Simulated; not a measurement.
# LuTl: the cost of one run

Method: DFT PBE, scalar-relativistic, plane waves, PAW.

### 1 Starting point

It takes space group Fm-3m (No. 225, cubic). The conventional cell has a = 6.256 Å, b = 6.256 Å, c = 6.256 Å, α = 90.00°, β = 90.00°, γ = 90.00°. Around Lu (site symmetry m-3m) lie 6 Tl at 3.13 Å. Around Tl (site symmetry m-3m) lie 6 Lu at 3.13 Å.

As a file:

```cif
data_structure
_symmetry_space_group_name_H-M 'P 1'
_symmetry_Int_Tables_number 1
_cell_length_a 4.4233
_cell_length_b 4.4233
_cell_length_c 4.4233
_cell_angle_alpha 60.000
_cell_angle_beta 60.000
_cell_angle_gamma 60.000
_cell_volume 61.20
loop_
_atom_site_label
_atom_site_type_symbol
_atom_site_fract_x
_atom_site_fract_y
_atom_site_fract_z
_atom_site_occupancy
Lu1 Lu 0.50000 0.50000 0.50000 1
Tl1 Tl 0.00000 0.00000 0.00000 1
```

A structure generator made this guess: species swapped into a database cell of SmSb (Fm-3m, No. 225), with Lu on the Sm sites and Tl on the Sb sites. Lengths come from tabulated atomic sizes and are only a guess.

### 2 The guess as it stands, on a coarse mesh

input.yaml reads:

```yaml
crystal:
  lattice:
    - [0.0, 3.12776926, 3.12776926]
    - [3.12776926, 0.0, 3.12776926]
    - [3.12776926, 3.12776926, 0.0]
  atoms:
    - { symbol: Lu, position: [0.5, 0.5, 0.5] }
    - { symbol: Tl, position: [0.0, 0.0, 0.0] }
basis:
  ecutwfc: 420
kpoints:
  mp_grid: { grid: [6, 6, 6] }
hamiltonian:
  xc: pbe
scf:
  occupations: { method: gaussian, width: 0.1 }
  lower_state_search: "off"
output:
  forces: true
  stress: true
  eigenvalues: true
```

Run with:

```bash
> dft run input.yaml --threads 1 --pin off --max-ram 2560MiB --backend cpu --events-out ev --progress --plain --runs-dir out
```

Q: Estimate wall time and peak memory on 1 thread of Arm Neoverse V2, shared host.

About 1.5 s, with a peak of 0.31 GiB.
